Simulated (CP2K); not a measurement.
# NaBr (SMILES [Na][Br]): GFN1-xTB

What is the energy change on altering one bond length of NaBr at GFN1-xTB? 

The calculation is run with CP2K 2026.2.

10 further runs of the same task are left out: 9 that didn't finish, 1 set aside as unsound or not needed.

**1. Starting point**

NaBr has 2 atoms, charge 0, and is taken as a singlet. As SMILES, `[Na][Br]`. Geometry: relaxed at PBE0-D4/def2-TZVP.

Bond lengths: Na1–Br2 2.507 Å.

**2. A single-point energy at GFN1-xTB**

gas.inp reads:

```
&GLOBAL
 PROJECT gas
 RUN_TYPE ENERGY
 PRINT_LEVEL MEDIUM
&END GLOBAL

&FORCE_EVAL
 METHOD QUICKSTEP
 &DFT
  CHARGE 0
  MULTIPLICITY 1
  &QS
   METHOD XTB
   EPS_DEFAULT 1.0E-10
   &XTB
    GFN_TYPE 1
    CHECK_ATOMIC_CHARGES F
   &END XTB
  &END QS
  &POISSON
   PERIODIC NONE
   POISSON_SOLVER ANALYTIC
  &END POISSON
  &SCF
   SCF_GUESS ATOMIC
   EPS_SCF 1.0E-06
   MAX_SCF 100
   ADDED_MOS 2
   &DIAGONALIZATION
    ALGORITHM STANDARD
   &END DIAGONALIZATION
   &MIXING
    METHOD DIRECT_P_MIXING
    ALPHA 0.4
   &END MIXING
   &SMEAR ON
    METHOD FERMI_DIRAC
    ELECTRONIC_TEMPERATURE [K] 300
   &END SMEAR
  &END SCF
  &PRINT
   &MOMENTS
    PERIODIC F
    REFERENCE COM
    MAX_MOMENT 1
   &END MOMENTS
   &MO ON
    ENERGIES T
    OCCUPATION_NUMBERS T
    NDIGITS 6
    &EACH
     QS_SCF 0
    &END EACH
    ADD_LAST NUMERIC
   &END MO
   &HIRSHFELD OFF
   &END HIRSHFELD
  &END PRINT
 &END DFT
 &SUBSYS
  &CELL
   ABC [angstrom] 12.1 10.8 11.1
   PERIODIC NONE
  &END CELL
  &COORD
   Na     7.117110     5.020620     6.087360
   Br     4.982890     5.779380     5.012640
  &END COORD
 &END SUBSYS
&END FORCE_EVAL
```

Started as:

```console
$ OMP_NUM_THREADS=1 cp2k.psmp -i gas.inp -o gas.out
```

The log of the run:

```text
CP2K| version string:                                       CP2K version 2026.2
[...]
 GLOBAL| Method name                                                        CP2K
[...]
 GLOBAL| Run type                                                         ENERGY
[...]
                             - Atoms:                                          2
[...]
                             - Spherical basis functions:                     13
[...]
 Number of electrons:                                                          8
[...]
     1 P_Mix/Diag. 0.40E+00    0.0     1.88803083        -4.0782254079 -4.08E+00
[...]
    13 DIIS/Diag.  0.34E-06    0.0     0.00000012        -4.1967025233 -7.24E-12
  *** SCF run converged in    13 steps ***
[...]
  Fermi energy:                                                -0.20443798920879
[...]
 TB_DIPOLE| Moment [Debye]          3.83543443      -1.36357743       1.93139324
 TB_DIPOLE| Derivative [a.u.]       0.00000000       0.00000000       0.00000000
[...]
 ENERGY| Total FORCE_EVAL ( QS ) energy [hartree]             -4.196702523342966
[...]
```

Wall time 0.26 s (1 thread of Arm Neoverse V2, shared host).

**3. The distorted shape, same level**

mol.inp reads:

```
&GLOBAL
    PROJECT mol
    RUN_TYPE ENERGY
    PRINT_LEVEL MEDIUM
&END GLOBAL

&FORCE_EVAL
    METHOD QUICKSTEP
    &DFT
        ! Quickstep
        &QS
            METHOD XTB
            EPS_DEFAULT 1.0E-10
            &XTB
                GFN_TYPE 1
                CHECK_ATOMIC_CHARGES F
            &END XTB
        &END QS
        ! isolated system
        &POISSON
            PERIODIC NONE
            POISSON_SOLVER ANALYTIC
        &END POISSON
        ! self-consistent field
        &SCF
            SCF_GUESS ATOMIC
            EPS_SCF 1.0E-06
            MAX_SCF 100
            ADDED_MOS 2
            &DIAGONALIZATION
                ALGORITHM STANDARD
            &END DIAGONALIZATION
            &MIXING
                METHOD DIRECT_P_MIXING
                ALPHA 0.4
            &END MIXING
            &SMEAR ON
                METHOD FERMI_DIRAC
                ELECTRONIC_TEMPERATURE [K] 300
            &END SMEAR
        &END SCF
        &PRINT
            &MOMENTS
                PERIODIC F
                REFERENCE COM
                MAX_MOMENT 1
            &END MOMENTS
            &MO ON
                ENERGIES T
                OCCUPATION_NUMBERS T
                NDIGITS 6
                &EACH
                    QS_SCF 0
                &END EACH
                ADD_LAST NUMERIC
            &END MO
            &HIRSHFELD OFF
            &END HIRSHFELD
        &END PRINT
    &END DFT
    &SUBSYS
        &CELL
            ABC 12.5 10.9 11.2
            PERIODIC NONE
        &END CELL
        &COORD
            Na     7.477183     5.013710     6.217967
            Br     5.022817     5.886290     4.982032
        &END COORD
    &END SUBSYS
&END FORCE_EVAL
```

Started as:

```console
$ OMP_NUM_THREADS=1 cp2k.psmp mol.inp > mol.out
```

The log of the run:

```text
CP2K| version string:                                       CP2K version 2026.2
[...]
 GLOBAL| Method name                                                        CP2K
[...]
 GLOBAL| Run type                                                         ENERGY
[...]
                             - Atoms:                                          2
[...]
                             - Spherical basis functions:                     13
[...]
 Number of electrons:                                                          8
[...]
     1 P_Mix/Diag. 0.40E+00    0.0     1.93324314        -4.0538704757 -4.05E+00
[...]
    15 DIIS/Diag.  0.59E-09    0.0     7.2442E-10        -4.1830621398 -3.91E-11
  *** SCF run converged in    15 steps ***
[...]
  Fermi energy:                                                -0.21528852740973
[...]
 TB_DIPOLE| Moment [Debye]          4.58883423      -1.63142945       2.31078039
 TB_DIPOLE| Derivative [a.u.]       0.00000000       0.00000000       0.00000000
[...]
 ENERGY| Total FORCE_EVAL ( QS ) energy [hartree]             -4.183062139798264
[...]
```

It took 0.26 s on 1 thread of Arm Neoverse V2, shared host.

**4. What came out**

Level: GFN1-xTB.

```
                                                           quantity         value
                                          first shape: total energy   -4.19670 Eh
             first shape: dipole moment (from atomic charges alone)        4.51 D
                                           first shape: HOMO energy      -8.49 eV
                                           first shape: LUMO energy      -4.65 eV
                                         first shape: HOMO–LUMO gap       3.84 eV
                                     first shape: dispersion energy  -0.67 kJ/mol
                                      distorted shape: total energy   -4.18306 Eh
         distorted shape: dipole moment (from atomic charges alone)        5.39 D
                                       distorted shape: HOMO energy      -7.99 eV
                                       distorted shape: LUMO energy      -4.94 eV
                                     distorted shape: HOMO–LUMO gap       3.04 eV
                                 distorted shape: dispersion energy  -0.67 kJ/mol
energy change with the Na1–Br2 bond stretched from 2.507 to 2.883 Å      0.371 eV
```

What this shows: With the Na1–Br2 bond stretched from 2.507 to 2.883 Å the energy rises by 0.37 eV (35.8 kJ/mol). The first shape isn't relaxed at this level, so the change isn't measured from a minimum. The dipole (first shape) comes from point charges on the atoms alone, without atomic dipoles, so it is partial. The dipole (distorted shape) comes from point charges on the atoms alone, without atomic dipoles, so it is partial.
